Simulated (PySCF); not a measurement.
# LiBr (SMILES [Li][Br]): levels of theory compared

We compute a comparison of 6 runs (PBE/STO-3G, SVWN5/STO-3G, BCCD(T)/STO-3G, CCSDT(Q)/STO-3G, NEVPT2(2,2)/STO-3G, QCISD(T)/STO-3G) of LiBr. Input form: a Python script.

The calculation is run with PySCF 2.14.0.

8 further runs of the same task are left out: 8 set aside as unsound or not needed.

## 1. Starting point

The species is LiBr (2 atoms), meant as a singlet with charge 0. As SMILES, `[Li][Br]`. Geometry: relaxed at PBE0-D4/def2-TZVP.

Bond lengths: Li1–Br2 2.172 Å.

## 2. The energy at PBE/STO-3G (run 1)

Contents of job.py:

```python
from pyscf import gto, dft

mol = gto.M(
    atom=[
    ('Li', (-0.910300, 0.277700, -0.476100)),
    ('Br', (0.939700, -0.337900, 0.480100)),
],
    charge=0,
    max_memory=1860,
    basis='sto-3g',
    verbose=3,
)

calc0 = dft.RKS(mol, xc='pbe')
calc0.grids.level = 5
calc0.conv_tol = 1e-10
calc0.kernel()
if not calc0.converged:
    calc0 = calc0.newton().run(calc0.mo_coeff, calc0.mo_occ)

e_final = calc0.e_tot
print(f'total energy: {e_final:.8f} hartree')
```

Run with:

```bash
$ OMP_NUM_THREADS=1 python job.py
```

The program printed:

```text
converged SCF energy = -2553.02449124552
total energy: -2553.02449125 hartree
```

Wall time 1.8 s (1 thread of Arm Neoverse V1, shared host); peak memory 0.19 GiB.

## 3. A single-point energy at SVWN5/STO-3G (run 2)

Contents of job.py:

```python
from pyscf import gto, dft

system = gto.Mole()
system.atom = '''
Li  -0.910300   0.277700  -0.476100
Br   0.939700  -0.337900   0.480100
'''
system.verbose = 3
system.max_memory = 1860
system.basis = 'sto-3g'
system.charge = 0
system.spin = 0
system.build()

mf = dft.RKS(system)
mf.xc = 'svwn'
mf.grids.level = 5
mf.conv_tol = 1e-10
mf.kernel()
if not mf.converged:
    mf = mf.newton().run(mf.mo_coeff, mf.mo_occ)

e_final = mf.e_tot
print('Final energy', e_final)
```

Run with:

```bash
$ OMP_NUM_THREADS=1 python job.py
```

The program printed:

```text
converged SCF energy = -2549.58907725115
Final energy -2549.5890772511516
```

Wall time 1.3 s (1 thread of Arm Neoverse V1, shared host); peak memory 0.14 GiB.

Runs 3 to 5 aren't shown in full; the table further down has their settings and results.

## 4. A single-point energy at QCISD(T)/STO-3G (run 6)

Contents of calc.py:

```python
from pyscf import gto, cc

mol = gto.Mole()
mol.atom = '''
Li      -0.910300       0.277700      -0.476100
Br       0.939700      -0.337900       0.480100
'''
mol.basis = 'sto-3g'
mol.max_memory = 1860
mol.spin = 0
mol.verbose = 4
mol.build()

hf = mol.RHF()
hf.conv_tol = 1e-10
hf.kernel()
if not hf.converged:
    hf = hf.newton().run(hf.mo_coeff, hf.mo_occ)

mycc = cc.QCISD(hf, frozen=9)
mycc.kernel()
e_t = mycc.qcisd_t()
e_tot = mycc.e_tot + e_t
print('E = %.10f Eh' % e_tot)
```

Run with:

```bash
$ OMP_NUM_THREADS=1 python calc.py
```

The program printed:

```text
PySCF version 2.14.0

[INPUT] num. atoms = 2
[INPUT] num. electrons = 38
[INPUT] charge = 0
[INPUT] spin (= nelec alpha-beta = 2S) = 0
[INPUT] symmetry False subgroup None
[INPUT] Mole.unit = angstrom
[INPUT] Symbol           X                Y                Z      unit          X                Y                Z       unit  Magmom
[INPUT]  1 Li    -0.910300000000   0.277700000000  -0.476100000000 AA   -1.720217691192   0.524776944792  -0.899698607905 Bohr   0.0
[INPUT]  2 Br     0.939700000000  -0.337900000000   0.480100000000 AA    1.775775639254  -0.638538457491   0.907257512404 Bohr   0.0

nuclear repulsion = 25.5866589896892
number of shells = 11
number of NR pGTOs = 69
number of NR cGTOs = 23
basis = sto-3g
ecp = {}

******** <class 'pyscf.scf.hf.RHF'> ********
method = RHF
initial guess = minao
damping factor = 0
level_shift factor = 0
DIIS = <class 'pyscf.scf.diis.CDIIS'>
diis_start_cycle = 1
diis_space = 8
diis_damp = 0
SCF conv_tol = 1e-10
SCF conv_tol_grad = None
SCF max_cycles = 50
direct_scf = True
direct_scf_tol = 1e-13
Set gradient conv threshold to 1e-05
Initial guess from minao.
init E= -2548.10540015555
  HOMO = -0.611440571181191  LUMO = -0.0886772162850458  gap/eV = 14.22512
cycle= 1 E= -2552.00586621122  delta_E= -3.9  |g|= 0.276  |ddm|= 1.33
  HOMO = -0.18536204134056  LUMO = 0.0309700116924403  gap/eV = 5.88670
cycle= 2 E= -2552.08257464664  delta_E= -0.0767  |g|= 0.0313  |ddm|= 1.11
  HOMO = -0.276743951453524  LUMO = 0.0727520111052856  gap/eV = 9.51027
cycle= 3 E= -2552.08330445174  delta_E= -0.00073  |g|= 0.00676  |ddm|= 0.0931
  HOMO = -0.277146168219318  LUMO = 0.0723493571228529  gap/eV = 9.51026
cycle= 4 E= -2552.08334053482  delta_E= -3.61e-05  |g|= 0.00112  |ddm|= 0.0231
  HOMO = -0.276467438606316  LUMO = 0.072160215056122  gap/eV = 9.48664
cycle= 5 E= -2552.08334223688  delta_E= -1.7e-06  |g|= 0.000336  |ddm|= 0.00472
  HOMO = -0.276425643185012  LUMO = 0.0721519193295589  gap/eV = 9.48528
cycle= 6 E= -2552.08334234518  delta_E= -1.08e-07  |g|= 2.35e-05  |ddm|= 0.00137
  HOMO = -0.27643909730082  LUMO = 0.0721601506743618  gap/eV = 9.48587
cycle= 7 E= -2552.0833423457  delta_E= -5.17e-10  |g|= 4.76e-06  |ddm|= 7.26e-05
  HOMO = -0.276436534150373  LUMO = 0.0721597447568315  gap/eV = 9.48579
cycle= 8 E= -2552.08334234575  delta_E= -4.73e-11  |g|= 1.58e-06  |ddm|= 2.81e-05
  HOMO = -0.276436778255718  LUMO = 0.0721598430675126  gap/eV = 9.48580
Extra cycle  E= -2552.08334234575  delta_E= -2.73e-12  |g|= 6.65e-07  |ddm|= 5.61e-06
converged SCF energy = -2552.08334234575

******** <class 'pyscf.cc.qcisd.QCISD'> ********
QCISD nocc = 10, nmo = 14
frozen orbitals 9
max_cycle = 50
direct = 0
conv_tol = 1e-07
conv_tol_normt = 1e-05
diis_space = 6
diis_start_cycle = 0
diis_start_energy_diff = 1e+09
Init t2, MP2 energy = -2552.1002088845  E_corr(MP2) -0.0168665387495948
Init E_corr(QCISD) = -0.0168665387500028
cycle = 1  E_corr(QCISD) = -0.0177393749854671  dE = -0.000872836235  norm(t1,t2) = 0.0468471
cycle = 2  E_corr(QCISD) = -0.01996152652073  dE = -0.00222215154  norm(t1,t2) = 0.0175129
cycle = 3  E_corr(QCISD) = -0.0205054144297766  dE = -0.000543887909  norm(t1,t2) = 0.0102404
cycle = 4  E_corr(QCISD) = -0.0212449091537754  dE = -0.000739494724  norm(t1,t2) = 0.0044359
cycle = 5  E_corr(QCISD) = -0.0212401706345351  dE = 4.73851924e-06  norm(t1,t2) = 0.000909256
cycle = 6  E_corr(QCISD) = -0.021232660094655  dE = 7.51053988e-06  norm(t1,t2) = 0.000442081
cycle = 7  E_corr(QCISD) = -0.0212348289605123  dE = -2.16886586e-06  norm(t1,t2) = 0.000141923
cycle = 8  E_corr(QCISD) = -0.0212351684147224  dE = -3.3945421e-07  norm(t1,t2) = 3.4139e-05
cycle = 9  E_corr(QCISD) = -0.0212350108193963  dE = 1.57595326e-07  norm(t1,t2) = 7.67336e-06
cycle = 10  E_corr(QCISD) = -0.0212349069742012  dE = 1.03845195e-07  norm(t1,t2) = 1.87661e-06
cycle = 11  E_corr(QCISD) = -0.0212348731293598  dE = 3.38448413e-08  norm(t1,t2) = 5.38394e-07
QCISD converged
E(QCISD) = -2552.10457721888  E_corr = -0.02123487312935982
QCISD(T) correction = -0.00182616471477778
E = -2552.1064033836 Eh
```

It took 0.89 s on 1 thread of Arm Neoverse V1, shared host; peak memory 0.12 GiB.

## 5. Overview of the runs

```csv
run,level,integration grid,frozen core orbitals,energy (Eh),dipole moment (D) of the reference,HOMO energy (eV),LUMO energy (eV),wall time
1,PBE/STO-3G,5,–,-2553.024491,3.44,-3.89,-1.00,1.8 s
2,SVWN5/STO-3G,5,–,-2549.589077,3.38,-3.98,-0.98,1.3 s
3,BCCD(T)/STO-3G,–,9,-2552.105648,–,–,–,1.1 s
4,CCSDT(Q)/STO-3G,–,9,-2552.106061,4.66,-7.52,1.96,3.9 s
5,"NEVPT2(2,2)/STO-3G",–,–,-2552.102048,4.66,-7.52,1.96,1.3 s
6,QCISD(T)/STO-3G,–,9,-2552.106403,4.66,-7.52,1.96,0.89 s
```

## 6. Summary of results

```
                                          quantity           value
                               run 6: total energy  -2552.10640 Eh
       run 6: dipole moment (Hartree–Fock density)          4.66 D
        run 6: HOMO energy (Hartree–Fock orbitals)        -7.52 eV
        run 6: LUMO energy (Hartree–Fock orbitals)         1.96 eV
      run 6: HOMO–LUMO gap (Hartree–Fock orbitals)         9.49 eV
run 6: correlation energy (9 core orbitals frozen)       -23.1 mEh
                             run 6: (T) correction       -1.83 mEh
                              run 6: T1 diagnostic           0.016
```

In words: Totals of different functionals can't be ranked against each other. In runs 1, 2, 3, 4, 5, 6 the basis is minimal, so the values are rough. All runs together took 10 s, the longest 3.9 s.
